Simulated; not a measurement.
# Zn2SeS: the cost of one run

Program: an electronic-structure code. Level of theory: DFT PBE, scalar-relativistic, plane waves, PAW. These are calculated values, not measurements.

### 1 The starting structure

Symmetry: Cmmm, No. 65, orthorhombic system. Conventional cell: a = 3.511 Å, b = 7.110 Å, c = 6.622 Å, α = 90.00°, β = 90.00°, γ = 90.00°. Around Zn (site symmetry mm2) lie 1 Zn at 1.92 Å and 2 Se at 2.00 Å and 1 S at 2.35 Å. Se (site symmetry mmm) has 4 Zn at 2.00 Å as nearest neighbours. S (site symmetry mmm) is surrounded by 2 Zn at 2.35 Å.

Coordinates:

```
Zn Se S
1.0
     1.75550   -3.55500    0.00000
     1.75550    3.55500    0.00000
     0.00000    0.00000    6.62216
Zn Se S
2 1 1
Direct
  0.50000 0.50000 0.85500
  0.50000 0.50000 0.14500
  0.00000 0.00000 0.00000
  0.50000 0.50000 0.50000
```

Recipe of the guess: random cell by space group and Wyckoff sites (Cmmm, No. 65). Lengths come from tabulated atomic sizes and are only a guess.

### 2 A first look at the guess

File input.yaml:

```yaml
crystal:
  lattice:
    - [1.75549667, -3.55499955, 0.0]
    - [1.75549667, 3.55499955, 0.0]
    - [0.0, 0.0, 6.62215814]
  atoms:
    - { symbol: Zn, position: [0.5, 0.5, 0.85499502] }
    - { symbol: Zn, position: [0.5, 0.5, 0.14500498] }
    - { symbol: Se, position: [0.0, 0.0, 0.0] }
    - { symbol: S, position: [0.5, 0.5, 0.5] }
basis:
  ecutwfc: 420
kpoints:
  mp_grid: { grid: [6, 6, 4] }
hamiltonian:
  xc: pbe
scf:
  occupations: { method: gaussian, width: 0.1 }
  lower_state_search: "off"
output:
  forces: true
  stress: true
  eigenvalues: true
```

The run is started by

```console
dft run input.yaml --threads 1 --pin off --max-ram 2560MiB --backend cpu --events-out ev --progress --plain --runs-dir out
```

Q: Estimate wall time and peak memory on 1 thread of AMD EPYC 7R43 (Zen 3), shared host.

About 5.4 s, with a peak of 0.45 GiB.
